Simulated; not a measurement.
# SiGe3C4: what a guessed cell relaxes into, part 2 of 3

Aim: relax a trial structure of SiGe3C4 and see where it ends.

DFT PBE, scalar-relativistic, plane waves, PAW. Earlier steps stand in the parts before.

### Step 3. Rough relaxation on the coarse mesh

Changes to input.yaml since step 2:

```diff
@@ -27 +27,6 @@
   eigenvalues: true
+relax:
+  adjacent_minimum: "off"
+  f_tol: 0.04
+  max_steps: 70
+  cell: { stress_tol: 0.4 }
```

Command:

```console
> dft run input.yaml --threads 1 --pin off --max-ram 2560MiB --backend cpu --events-out ev --progress --plain --runs-dir out
```

Standard output:

```text
Warning: RAYON_NUM_THREADS=1 ignored (pool sized by the plan → 1); use --threads N
Engine: dft, aarch64-unknown-linux-gnu
Pseudopotentials: kind: paw
Pseudopotential: Si, paw, valence charge 4, recommended cutoff 420 eV (normal), Si.paw
Pseudopotential: Ge, paw, valence charge 14, recommended cutoff 420 eV (normal), Ge.paw
Pseudopotential: C, paw, valence charge 4, recommended cutoff 420 eV (normal), C.paw
Functional definition: PBE
  parameter kappa = 0.804
  parameter beta = 0.06672455060314922
  exchange = pbe_x(kappa = kappa, mu = beta*pi^2/3)
  correlation = pbe_c(beta = beta)
Crystal: 8 atoms, lattice volume = 124.306 Å³
Basis set: ecut = 420 eV, 2409 PW (Γ), exchange–correlation on 48×48×160 points (8 copies of the dense FFT grid, shifted against one another)
Bands: 39, of which v1, the nominal top of the filled ones, is band 31 counted from 1 (30 counted from 0)
Symmetry: 6 space group operations
Space group: P3m1 (ITA 156), of the structure as read, at distance tolerance 5.0e-5 Å
k-points: 14 of 72 (time reversal used)
Non-local potential: Si, projectors of the file, l = 0: 2, l = 1: 2, l = 2: 2
Non-local potential: Ge, projectors of the file, l = 0: 2, l = 1: 2, l = 2: 3, l = 3: 1
Non-local potential: C, projectors of the file, l = 0: 2, l = 1: 2, l = 2: 1
PAW form: soft (Blöchl's): semilocal exchange-correlation on the pseudo side does not see the compensation charge
PAW one-centre angular grid: Si, 110 points (default); XC on 64 Gauss nodes
PAW one-centre angular grid: Ge, 590 points (default); XC on 64 Gauss nodes
PAW one-centre angular grid: C, 110 points (default); XC on 64 Gauss nodes
Initial density: superposition of atomic densities (neutral atoms: chi_scale 0, normalization atom), corrected by the library's trained network
Initial wavefunctions: pseudopotential atomic-orbital guess
Functional: x = pbe(κ = 0.804, μ = 0.2195149727645171), c = pbe(β = 0.06672455060314922)
SCF iter   1: F=—  HF=-14518.694094 eV  |F-HF|=—  |Δ(HF+E_count)|=         —  Δρ=2.40e-3  dr2=1.03e-2  ethr=1.77e-3  ⟨swp⟩=5.6  Hψ=2149  notcnv=0
preconditioner: auto → Resta (q_TF=auto, 2.430 Å⁻¹)  ε∞=3.0  [insulator: Δε(μ)=0.839 eV  Ē_g=18.441 eV  σ=0.100 eV  W_gap=1.00  n_scr=38 (ndim 8)  ℏωp=26.2 eV  f_vac=0.013  D(μ)=0.00/eV (n_scr^D=0)  ε∞_Penn≈3.0]
SCF iter   2: F=—  HF=-14518.692685 eV  |F-HF|=—  |Δ(HF+E_count)|=   1.41e-3  Δρ=1.16e-3  dr2=1.63e-3  ethr=1.65e-5  ⟨swp⟩=2.0  Hψ=1079  notcnv=0  defer=1
SCF iter   3: F=—  HF=-14518.692598 eV  |F-HF|=—  |Δ(HF+E_count)|=   8.67e-5  Δρ=6.10e-4  dr2=4.09e-4  ethr=2.62e-6  ⟨swp⟩=2.0  Hψ=934  notcnv=0  defer=1
SCF iter   4: F=—  HF=-14518.692683 eV  |F-HF|=—  |Δ(HF+E_count)|=   8.51e-5  Δρ=1.56e-4  dr2=3.91e-5  ethr=6.60e-7  ⟨swp⟩=2.0  Hψ=644  notcnv=0  defer=1
SCF iter   5: F=—  HF=-14518.692619 eV  |F-HF|=—  |Δ(HF+E_count)|=   6.43e-5  Δρ=6.45e-5  dr2=8.65e-6  ethr=6.30e-8  ⟨swp⟩=2.0  Hψ=938  notcnv=0  defer=1
SCF iter   6: F=—  HF=-14518.692620 eV  |F-HF|=—  |Δ(HF+E_count)|=   1.66e-6  Δρ=2.41e-5  dr2=6.34e-7  ethr=1.39e-8  ⟨swp⟩=2.0  Hψ=628  notcnv=0  defer=1
SCF iter   7: F=-14518.692621 eV  HF=-14518.692621 eV  |F-HF|=2.35e-8  |Δ(HF+E_count)|=   8.27e-7  Δρ=5.59e-6  dr2=7.30e-8  ethr=1.61e-10  ⟨swp⟩=8.8  Hψ=2338  notcnv=0
SCF 1 converged in 7 iterations: F = -14518.692621 eV  dr2 = 7.30e-8
relax step   1: F+E_penalty+E_count = -14518.69262115 eV  Δ(F+E_penalty+E_count) = +0.000e0 eV  max|allowed force component| = 1.094e0 eV/Å  Δτ_max = 0.0000 Å  P = -26.979 GPa  Ω = 124.306 Å³  (7 SCF iters, dr2 threshold 1.00e-7 eV, accepted)
Crystal: 8 atoms, lattice volume = 107.652 Å³
Basis set: ecut = 420 eV, 2149 PW (Γ), exchange–correlation on 48×48×160 points (8 copies of the dense FFT grid, shifted against one another)
Initial density: handed on by an earlier stage of this run
Initial wavefunctions: those handed on with the density
iter 1 solved again at ethr=1.31e-3 eV; its pass at ethr=3.10e-3 eV (dr2=8.10e-1 eV) is discarded
SCF iter   1: F=—  HF=-14521.456774 eV  |F-HF|=—  |Δ(HF+E_count)|=         —  Δρ=2.38e-2  dr2=8.20e-1  ethr=1.31e-3  ⟨swp⟩=1.1  Hψ=2599  notcnv=0
preconditioner: auto → Resta (q_TF=auto, 2.489 Å⁻¹)  ε∞=3.2  [insulator: Δε(μ)=2.407 eV  Ē_g=19.172 eV  σ=0.100 eV  W_gap=1.00  n_scr=38 (ndim 8)  ℏωp=28.2 eV  f_vac=0.000  D(μ)=0.00/eV (n_scr^D=0)  ε∞_Penn≈3.2]
SCF iter   2: F=—  HF=-14521.241046 eV  |F-HF|=—  |Δ(HF+E_count)|=   2.16e-1  Δρ=5.72e-3  dr2=3.99e-2  ethr=1.31e-3  ⟨swp⟩=2.3  Hψ=847  notcnv=0
SCF iter   3: F=—  HF=-14521.236716 eV  |F-HF|=—  |Δ(HF+E_count)|=   4.33e-3  Δρ=2.83e-3  dr2=9.30e-3  ethr=6.44e-5  ⟨swp⟩=2.0  Hψ=1012  notcnv=0
SCF iter   4: F=—  HF=-14521.238204 eV  |F-HF|=—  |Δ(HF+E_count)|=   1.49e-3  Δρ=8.79e-4  dr2=1.20e-3  ethr=1.50e-5  ⟨swp⟩=2.9  Hψ=1016  notcnv=0
SCF iter   5: F=—  HF=-14521.237890 eV  |F-HF|=—  |Δ(HF+E_count)|=   3.14e-4  Δρ=2.54e-4  dr2=5.68e-5  ethr=1.94e-6  ⟨swp⟩=2.0  Hψ=968  notcnv=0
SCF iter   6: F=—  HF=-14521.238002 eV  |F-HF|=—  |Δ(HF+E_count)|=   1.13e-4  Δρ=9.39e-5  dr2=2.13e-5  ethr=9.16e-8  ⟨swp⟩=2.0  Hψ=759  notcnv=0
SCF iter   7: F=—  HF=-14521.238005 eV  |F-HF|=—  |Δ(HF+E_count)|=   2.62e-6  Δρ=2.80e-5  dr2=1.02e-6  ethr=3.44e-8  ⟨swp⟩=2.5  Hψ=938  notcnv=0
SCF iter   8: F=-14521.238006 eV  HF=-14521.238006 eV  |F-HF|=1.11e-7  |Δ(HF+E_count)|=   8.28e-7  Δρ=8.76e-6  dr2=7.88e-8  ethr=1.29e-9  ⟨swp⟩=7.2  Hψ=2239  notcnv=0
SCF 2 converged in 8 iterations: F = -14521.238006 eV  dr2 = 7.88e-8
relax step   2: F+E_penalty+E_count = -14521.23800574 eV  Δ(F+E_penalty+E_count) = -2.545e0 eV  max|allowed force component| = 6.883e-1 eV/Å  Δτ_max = 0.0613 Å  P = -18.045 GPa  Ω = 107.652 Å³  energy of the carried Pulay correction = +1.917e-2 eV  (8 SCF iters, dr2 threshold 8.00e-7 eV, accepted)
Crystal: 8 atoms, lattice volume = 94.665 Å³
Basis set: ecut = 420 eV, 1907 PW (Γ), exchange–correlation on 48×48×160 points (8 copies of the dense FFT grid, shifted against one another)
iter 1 solved again at ethr=1.37e-3 eV; its pass at ethr=3.10e-3 eV (dr2=8.48e-1 eV) is discarded
SCF iter   1: F=—  HF=-14522.367332 eV  |F-HF|=—  |Δ(HF+E_count)|=         —  Δρ=2.62e-2  dr2=8.57e-1  ethr=1.37e-3  ⟨swp⟩=1.0  Hψ=2605  notcnv=0
preconditioner: auto → Resta (q_TF=auto, 2.542 Å⁻¹)  ε∞=3.3  [insulator: Δε(μ)=2.520 eV  Ē_g=19.933 eV  σ=0.100 eV  W_gap=1.00  n_scr=26 (ndim 8)  ℏωp=30.1 eV  f_vac=0.000  D(μ)=0.00/eV (n_scr^D=0)  ε∞_Penn≈3.3]
SCF iter   2: F=—  HF=-14522.131751 eV  |F-HF|=—  |Δ(HF+E_count)|=   2.36e-1  Δρ=6.43e-3  dr2=4.96e-2  ethr=1.37e-3  ⟨swp⟩=2.4  Hψ=850  notcnv=0
SCF iter   3: F=—  HF=-14522.122593 eV  |F-HF|=—  |Δ(HF+E_count)|=   9.16e-3  Δρ=2.76e-3  dr2=7.50e-3  ethr=8.01e-5  ⟨swp⟩=2.6  Hψ=897  notcnv=0
SCF iter   4: F=—  HF=-14522.123582 eV  |F-HF|=—  |Δ(HF+E_count)|=   9.89e-4  Δρ=9.73e-4  dr2=1.10e-3  ethr=1.21e-5  ⟨swp⟩=2.0  Hψ=952  notcnv=0
SCF iter   5: F=—  HF=-14522.123393 eV  |F-HF|=—  |Δ(HF+E_count)|=   1.89e-4  Δρ=2.58e-4  dr2=4.98e-5  ethr=1.78e-6  ⟨swp⟩=2.0  Hψ=973  notcnv=0
SCF iter   6: F=—  HF=-14522.123500 eV  |F-HF|=—  |Δ(HF+E_count)|=   1.07e-4  Δρ=7.80e-5  dr2=6.69e-6  ethr=8.03e-8  ⟨swp⟩=2.0  Hψ=763  notcnv=0
SCF iter   7: F=—  HF=-14522.123504 eV  |F-HF|=—  |Δ(HF+E_count)|=   3.88e-6  Δρ=2.67e-5  dr2=8.29e-7  ethr=1.08e-8  ⟨swp⟩=2.0  Hψ=973  notcnv=0
SCF iter   8: F=-14522.123505 eV  HF=-14522.123505 eV  |F-HF|=6.41e-8  |Δ(HF+E_count)|=   2.00e-7  Δρ=7.23e-6  dr2=4.59e-8  ethr=1.29e-9  ⟨swp⟩=7.7  Hψ=2146  notcnv=0
SCF 3 converged in 8 iterations: F = -14522.123505 eV  dr2 = 4.59e-8
relax step   3: F+E_penalty+E_count = -14522.12350457 eV  Δ(F+E_penalty+E_count) = -8.855e-1 eV  max|allowed force component| = 5.286e-1 eV/Å  Δτ_max = 0.0439 Å  P = -0.637 GPa  Ω = 94.665 Å³  energy of the carried Pulay correction = +3.615e-2 eV  (8 SCF iters, dr2 threshold 8.00e-7 eV, accepted)
Crystal: 8 atoms, lattice volume = 94.097 Å³
Basis set: ecut = 420 eV, 1847 PW (Γ), exchange–correlation on 48×48×160 points (8 copies of the dense FFT grid, shifted against one another)
iter 1 solved again at ethr=2.42e-5 eV; its pass at ethr=3.10e-3 eV (dr2=1.50e-2 eV) is discarded
SCF iter   1: F=—  HF=-14522.127485 eV  |F-HF|=—  |Δ(HF+E_count)|=         —  Δρ=4.22e-3  dr2=1.51e-2  ethr=2.42e-5  ⟨swp⟩=1.6  Hψ=2596  notcnv=0
preconditioner: auto → Resta (q_TF=auto, 2.545 Å⁻¹)  ε∞=3.3  [insulator: Δε(μ)=2.249 eV  Ē_g=20.013 eV  σ=0.100 eV  W_gap=1.00  n_scr=26 (ndim 8)  ℏωp=30.1 eV  f_vac=0.000  D(μ)=0.00/eV (n_scr^D=0)  ε∞_Penn≈3.3]
SCF iter   2: F=—  HF=-14522.124356 eV  |F-HF|=—  |Δ(HF+E_count)|=   3.13e-3  Δρ=2.18e-3  dr2=3.02e-3  ethr=2.42e-5  ⟨swp⟩=2.0  Hψ=645  notcnv=0
SCF iter   3: F=—  HF=-14522.123663 eV  |F-HF|=—  |Δ(HF+E_count)|=   6.93e-4  Δρ=5.91e-4  dr2=3.69e-4  ethr=4.87e-6  ⟨swp⟩=2.0  Hψ=677  notcnv=0
SCF iter   4: F=—  HF=-14522.123603 eV  |F-HF|=—  |Δ(HF+E_count)|=   5.96e-5  Δρ=1.45e-4  dr2=2.42e-5  ethr=5.96e-7  ⟨swp⟩=2.1  Hψ=828  notcnv=0
SCF iter   5: F=—  HF=-14522.123602 eV  |F-HF|=—  |Δ(HF+E_count)|=   1.06e-6  Δρ=5.84e-5  dr2=2.36e-6  ethr=3.90e-8  ⟨swp⟩=2.0  Hψ=940  notcnv=0
SCF iter   6: F=-14522.123603 eV  HF=-14522.123603 eV  |F-HF|=1.36e-7  |Δ(HF+E_count)|=   6.77e-7  Δρ=1.96e-5  dr2=2.89e-7  ethr=1.29e-9  ⟨swp⟩=6.6  Hψ=2224  notcnv=0
SCF 4 converged in 6 iterations: F = -14522.123603 eV  dr2 = 2.89e-7
relax step   4: F+E_penalty+E_count = -14522.12360299 eV  Δ(F+E_penalty+E_count) = -9.841e-5 eV  max|allowed force component| = 4.804e-1 eV/Å  Δτ_max = 0.0437 Å  P = +0.249 GPa  Ω = 94.097 Å³  energy of the carried Pulay correction = +3.693e-2 eV  (6 SCF iters, dr2 threshold 8.00e-7 eV, rejected (line search))
Crystal: 8 atoms, lattice volume = 94.289 Å³
Basis set: ecut = 420 eV, 1871 PW (Γ), exchange–correlation on 48×48×160 points (8 copies of the dense FFT grid, shifted against one another)
iter 1 solved again at ethr=6.06e-6 eV; its pass at ethr=3.10e-3 eV (dr2=3.76e-3 eV) is discarded
SCF iter   1: F=—  HF=-14522.138754 eV  |F-HF|=—  |Δ(HF+E_count)|=         —  Δρ=2.24e-3  dr2=3.87e-3  ethr=6.06e-6  ⟨swp⟩=2.0  Hψ=2465  notcnv=0
preconditioner: auto → Resta (q_TF=auto, 2.544 Å⁻¹)  ε∞=3.3  [insulator: Δε(μ)=2.233 eV  Ē_g=19.993 eV  σ=0.100 eV  W_gap=1.00  n_scr=26 (ndim 8)  ℏωp=30.1 eV  f_vac=0.000  D(μ)=0.00/eV (n_scr^D=0)  ε∞_Penn≈3.3]
SCF iter   2: F=—  HF=-14522.138013 eV  |F-HF|=—  |Δ(HF+E_count)|=   7.42e-4  Δρ=1.20e-3  dr2=8.71e-4  ethr=6.06e-6  ⟨swp⟩=1.9  Hψ=587  notcnv=0
SCF iter   3: F=—  HF=-14522.137821 eV  |F-HF|=—  |Δ(HF+E_count)|=   1.91e-4  Δρ=2.74e-4  dr2=1.01e-4  ethr=1.40e-6  ⟨swp⟩=2.1  Hψ=694  notcnv=0
SCF iter   4: F=—  HF=-14522.137802 eV  |F-HF|=—  |Δ(HF+E_count)|=   1.93e-5  Δρ=7.41e-5  dr2=5.91e-6  ethr=1.64e-7  ⟨swp⟩=2.4  Hψ=812  notcnv=0
SCF iter   5: F=—  HF=-14522.137825 eV  |F-HF|=—  |Δ(HF+E_count)|=   2.25e-5  Δρ=2.76e-5  dr2=5.45e-7  ethr=9.53e-9  ⟨swp⟩=2.0  Hψ=963  notcnv=0
SCF iter   6: F=—  HF=-14522.137825 eV  |F-HF|=—  |Δ(HF+E_count)|=   1.16e-7  Δρ=9.64e-6  dr2=7.27e-8  ethr=8.79e-10  ⟨swp⟩=2.0  Hψ=966  notcnv=0
SCF iter   7: F=—  HF=-14522.137825 eV  |F-HF|=—  |Δ(HF+E_count)|=   3.24e-8  Δρ=3.28e-6  dr2=8.75e-9  ethr=1.17e-10  ⟨swp⟩=2.0  Hψ=966  notcnv=0
SCF iter   8: F=-14522.137825 eV  HF=-14522.137825 eV  |F-HF|=5.09e-11  |Δ(HF+E_count)|=   8.20e-9  Δρ=7.62e-7  dr2=7.93e-10  ethr=8.26e-12  ⟨swp⟩=4.5  Hψ=1767  notcnv=0
SCF 5 converged in 8 iterations: F = -14522.137825 eV  dr2 = 7.93e-10
relax step   5: F+E_penalty+E_count = -14522.13782473 eV  Δ(F+E_penalty+E_count) = -1.432e-2 eV  max|allowed force component| = 4.706e-2 eV/Å  Δτ_max = 0.0188 Å  P = -0.026 GPa  Ω = 94.289 Å³  energy of the carried Pulay correction = +3.667e-2 eV  (8 SCF iters, accepted)
Crystal: 8 atoms, lattice volume = 94.267 Å³
iter 1 solved again at ethr=1.35e-7 eV; its pass at ethr=3.10e-3 eV (dr2=8.34e-5 eV) is discarded
SCF iter   1: F=—  HF=-14522.137945 eV  |F-HF|=—  |Δ(HF+E_count)|=         —  Δρ=2.14e-4  dr2=8.79e-5  ethr=1.35e-7  ⟨swp⟩=2.6  Hψ=2377  notcnv=0
preconditioner: auto → Resta (q_TF=auto, 2.544 Å⁻¹)  ε∞=3.3  [insulator: Δε(μ)=2.261 eV  Ē_g=20.004 eV  σ=0.100 eV  W_gap=1.00  n_scr=26 (ndim 8)  ℏωp=30.1 eV  f_vac=0.000  D(μ)=0.00/eV (n_scr^D=0)  ε∞_Penn≈3.3]
SCF iter   2: F=—  HF=-14522.137945 eV  |F-HF|=—  |Δ(HF+E_count)|=   4.01e-9  Δρ=1.08e-4  dr2=8.98e-6  ethr=1.35e-7  ⟨swp⟩=2.0  Hψ=646  notcnv=0
SCF iter   3: F=—  HF=-14522.137943 eV  |F-HF|=—  |Δ(HF+E_count)|=   2.14e-6  Δρ=3.37e-5  dr2=9.74e-7  ethr=1.45e-8  ⟨swp⟩=2.0  Hψ=683  notcnv=0
SCF iter   4: F=-14522.137943 eV  HF=-14522.137943 eV  |F-HF|=8.85e-8  |Δ(HF+E_count)|=   1.69e-7  Δρ=1.05e-5  dr2=1.20e-7  ethr=2.23e-10  ⟨swp⟩=6.1  Hψ=2213  notcnv=0
SCF 6 converged in 4 iterations: F = -14522.137943 eV  dr2 = 1.20e-7
relax step   6: F+E_penalty+E_count = -14522.13794261 eV  Δ(F+E_penalty+E_count) = -1.179e-4 eV  max|allowed force component| = 2.368e-2 eV/Å  Δτ_max = 0.0019 Å  P = +0.011 GPa  Ω = 94.267 Å³  energy of the carried Pulay correction = +3.670e-2 eV  (4 SCF iters, dr2 threshold 1.38e-7 eV, accepted)
Basis set: ecut = 420 eV, 1871 PW (Γ), exchange–correlation on 48×48×144 points (8 copies of the dense FFT grid, shifted against one another)
Initial wavefunctions: pseudopotential atomic-orbital guess (no wavefunctions were taken with the density)
iter 1 solved again at ethr=5.86e-7 eV; its pass at ethr=3.10e-3 eV (dr2=3.63e-4 eV) is discarded
SCF iter   1: F=—  HF=-14522.123051 eV  |F-HF|=—  |Δ(HF+E_count)|=         —  Δρ=4.87e-4  dr2=3.29e-5  ethr=5.86e-7  ⟨swp⟩=2.3  Hψ=3323  notcnv=0
preconditioner: auto → Resta (q_TF=auto, 2.544 Å⁻¹)  ε∞=3.3  [insulator: Δε(μ)=2.257 eV  Ē_g=20.004 eV  σ=0.100 eV  W_gap=1.00  n_scr=26 (ndim 8)  ℏωp=30.1 eV  f_vac=0.000  D(μ)=0.00/eV (n_scr^D=0)  ε∞_Penn≈3.3]
SCF iter   2: F=—  HF=-14522.123124 eV  |F-HF|=—  |Δ(HF+E_count)|=   7.30e-5  Δρ=2.73e-4  dr2=1.36e-5  ethr=5.30e-8  ⟨swp⟩=2.0  Hψ=980  notcnv=0
SCF iter   3: F=—  HF=-14522.123154 eV  |F-HF|=—  |Δ(HF+E_count)|=   3.07e-5  Δρ=8.13e-5  dr2=1.04e-6  ethr=2.19e-8  ⟨swp⟩=2.9  Hψ=1042  notcnv=0
SCF iter   4: F=—  HF=-14522.123156 eV  |F-HF|=—  |Δ(HF+E_count)|=   1.68e-6  Δρ=6.68e-6  dr2=1.85e-8  ethr=1.68e-9  ⟨swp⟩=2.0  Hψ=980  notcnv=0
SCF iter   5: F=-14522.123156 eV  HF=-14522.123156 eV  |F-HF|=8.55e-10  |Δ(HF+E_count)|=   1.74e-8  Δρ=1.75e-6  dr2=1.93e-9  ethr=8.26e-12  ⟨swp⟩=5.0  Hψ=2110  notcnv=0
SCF 7 converged in 5 iterations: F = -14522.123156 eV  dr2 = 1.93e-9
relax step   7: F+E_penalty+E_count = -14522.12315612 eV  Δ(F+E_penalty+E_count) = +1.479e-2 eV  max|allowed force component| = 2.384e-2 eV/Å  Δτ_max = 0.0000 Å  P = -0.186 GPa  Ω = 94.267 Å³  stress off target by 2.26e-1 GPa  SCF on the basis re-selected at this cell (its energy is not comparable with the rows above)  (5 SCF iters)
basis re-selected at this cell: Δ(F+E_penalty+E_count) = +1.479e-2 eV, ΔP = -0.197 GPa vs the last step (what re-selecting the basis moved, of the pressure what is left beyond the Pulay correction that the steps carried, after the strain that the cell walked since its last selection, with what the two solves' SCF thresholds leave and, on support functions, any second-order correction that the steps lacked; it is no measure of the basis error at this ecutwfc). The dense FFT grid was sized anew with the basis: this SCF ran on 24×24×72 points, the steps before it on 24×24×80, so part of this shift can come from that change (see relax.cell in the input reference). This SCF's stress stands 2.26e-1 GPa from its target on what of the cell is left free (relax.cell.stress_tol is 4.00e-1 GPa) and its largest allowed force component is 2.38e-2 eV/Å (relax.f_tol is 4.00e-2 eV/Å): within both
SCF converged after 5 iterations
Free energy (F): -14522.123156 eV
Harris-Foulkes:  -14522.123156 eV  (|F-HF|=8.55e-10)
Internal energy: -14522.123156 eV  (E = F + TS)
E sigma→0 (E₀):  -14522.123156 eV
Fermi energy:    11.861712 eV
--- Per-component energies (eV) ---
  E_band       = -261.039340
  E_kinetic    = 736.283234
  E_local      = -8027.374272  (includes V_loc(G=0)·N_el)
  E_nonlocal   = 1395.812498
  E_hartree    = 3548.503287
  E_xc         = -476.053153
  E_vxc        = -482.051523  (∫ρ·V_xc dr)
  E_paw        = -6976.645627  (= ΣΔE_a)
  E_vpaw       = -980.716878  (= ΣTr[D̂ρ^β])
  E_aug_tail   = 0.000532  (compensation charges beyond the density's cutoff)
  E_ewald      = -4722.649656
  E_smearing   = -0.000000  (= −TS)
  E_closure    = -0.000000  (closes the sum)
  Σ components = -14522.123156   (vs F -14522.123156, Δ=0.00e0)
--- Forces (eV/Å), atoms counted from 1 ---
  atom   1  Si     0.00000000    -0.00000000     0.02383833
  atom   2  Ge     0.00000000    -0.00000000    -0.00687848
  atom   3  Ge    -0.00000000     0.00000000    -0.00486897
  atom   4  Ge    -0.00000000     0.00000000    -0.00221678
  atom   5  C      0.00000000    -0.00000000     0.00364514
  atom   6  C      0.00000000    -0.00000000    -0.00209518
  atom   7  C     -0.00000000     0.00000000    -0.01435739
  atom   8  C     -0.00000000     0.00000000     0.00293784
  max |Σ_I F_I| component: 4.50e-6 eV/Å
--- Stress (GPa, compression-positive) ---
       -0.225541       0.000000      -0.000000
       -0.000000      -0.225541      -0.000000
       -0.000000      -0.000000      -0.107809
  P = ⅓ Tr σ = -0.1863 GPa (-1.863 kbar)
--- Band table (eV; the first three rows and the last of 14) ---
  k-point 0: bands = ["-13.5204", "-13.5011", "-13.5011", "-13.4949", "-13.4868", "-13.4758", "-13.4758", "-13.4657", "-13.4657", "-13.4289", "-13.4289", "-13.4014", "-13.4014", "-13.3874", "-13.3874", "-4.8669", "-3.8223", "-3.6295", "-1.4622", "1.8557", "5.8703", "6.1532", "9.0928", "9.0928", "9.7879", "9.7879", "10.0138", "10.0138", "10.4900", "10.7336", "10.7336", "13.8581", "14.4756", "14.8627", "15.0216", "16.5046", "16.5046", "17.2766", "17.3258"]
  k-point 1: bands = ["-13.5204", "-13.5011", "-13.5011", "-13.4950", "-13.4868", "-13.4758", "-13.4758", "-13.4657", "-13.4657", "-13.4289", "-13.4289", "-13.4014", "-13.4014", "-13.3874", "-13.3874", "-4.6449", "-4.5059", "-2.5734", "-2.2838", "3.1912", "3.4332", "8.7260", "8.9788", "9.1515", "9.1515", "9.5418", "9.5418", "10.3619", "10.3619", "10.5709", "10.5709", "14.0630", "14.1904", "15.2916", "15.6498", "16.5838", "16.5838", "16.6713", "16.9517"]
  k-point 2: bands = ["-13.5226", "-13.5006", "-13.4977", "-13.4884", "-13.4826", "-13.4718", "-13.4631", "-13.4572", "-13.4518", "-13.4340", "-13.4278", "-13.4072", "-13.4004", "-13.3947", "-13.3860", "-4.4105", "-3.3722", "-3.1924", "-1.0600", "2.2012", "5.8037", "6.1307", "6.9803", "8.0685", "8.2547", "8.4545", "8.8876", "9.2114", "9.4124", "10.0757", "10.3363", "14.5355", "15.0827", "15.2402", "15.5548", "16.4577", "16.8218", "17.1876", "17.2577"]
  k-point 13: bands = ["-13.5238", "-13.5005", "-13.4809", "-13.4790", "-13.4722", "-13.4540", "-13.4436", "-13.4343", "-13.4279", "-13.4255", "-13.4249", "-13.4021", "-13.4009", "-13.3985", "-13.3928", "-0.4827", "-0.3367", "-0.3173", "-0.2900", "2.6424", "2.6974", "2.7519", "3.3809", "4.3773", "4.4771", "6.2595", "6.2996", "7.5155", "7.5320", "7.6278", "7.7766", "14.1798", "14.4599", "15.9751", "16.0129", "16.1777", "16.8390", "18.1097", "18.5359"]
--- Relaxed structure (6 steps of the walk, 5 accepted, 1 SCFs on fresh bases) ---
  F+E_penalty+E_count = -14522.12315612 eV   max|allowed force component| = 2.384e-2 eV/Å   (the final SCF, on the basis selected at the relaxed cell)
  cell:  # Å, volume = 94.2665 Å³
    - [3.2105407303324243, -2.6306021193126563e-9, 2.422629153723602e-17]
    - [-1.605270362888044, 2.7804098336678256, -1.1441982512971575e-17]
    - [7.951516004163305e-17, 2.5436685911854903e-18, 10.560161235576656]
  atoms:
    - { symbol: Si, position: [0.33333333333333354, 0.6666666666666667, 0.5033304283757052] }
    - { symbol: Ge, position: [0.33333333333333354, 0.6666666666666667, 0.0021605882576794717] }
    - { symbol: Ge, position: [0.6666666666666667, 0.3333333333333333, 0.2560694780562981] }
    - { symbol: Ge, position: [0.6666666666666667, 0.3333333333333333, 0.748603277043426] }
    - { symbol: C, position: [0.33333333333333354, 0.6666666666666667, 0.19159892984916563] }
    - { symbol: C, position: [0.33333333333333354, 0.6666666666666667, 0.68328655451633] }
    - { symbol: C, position: [0.6666666666666667, 0.3333333333333333, 0.4469898927823681] }
    - { symbol: C, position: [0.6666666666666667, 0.3333333333333333, 0.937960851119027] }
```

Wall time 41 s (1 thread of Arm Neoverse V2, shared host); peak memory 0.36 GiB.

The steps of the relaxation:

| step | E - E(step 1) (eV/cell) | largest force component (eV/Å) | pressure (GPa) | volume (Å³) |
| --- | --- | --- | --- | --- |
| 1 | 0.0000 | 1.0939 | -26.98 | 124.31 |
| 2 | -2.5454 | 0.6883 | -18.04 | 107.65 |
| 3 | -3.4309 | 0.5286 | -0.64 | 94.67 |
| 4 | -3.4310 | 0.4804 | 0.25 | 94.10 |
| 5 | -3.4452 | 0.0471 | -0.03 | 94.29 |
| 6 | -3.4453 | 0.0237 | 0.01 | 94.27 |
| 7 | -3.4305 | 0.0238 | -0.19 | 94.27 |

Step 1 is the start. Step 7 repeats the geometry before it on a plane-wave basis chosen anew for that cell, so its energy need not be comparable with the rows above. Step 4 was tried and not accepted.

|  | before | after | change |
| --- | --- | --- | --- |
| a (Å) | 3.523 | 3.211 | -8.9 % |
| b (Å) | 3.523 | 3.211 | -8.9 % |
| c (Å) | 11.564 | 10.560 | -8.7 % |
| volume (Å³/atom) | 15.54 | 11.78 | -24.2 % |
| shortest distance (Å) | 2.140 | 1.900 | -11.2 % |
| space group (0.01 Å) | P3m1 | P3m1 | same |

Forces and stress were held to the start's 6 operations: a distortion of lower symmetry was not tested.

[end of part 2 of 3]
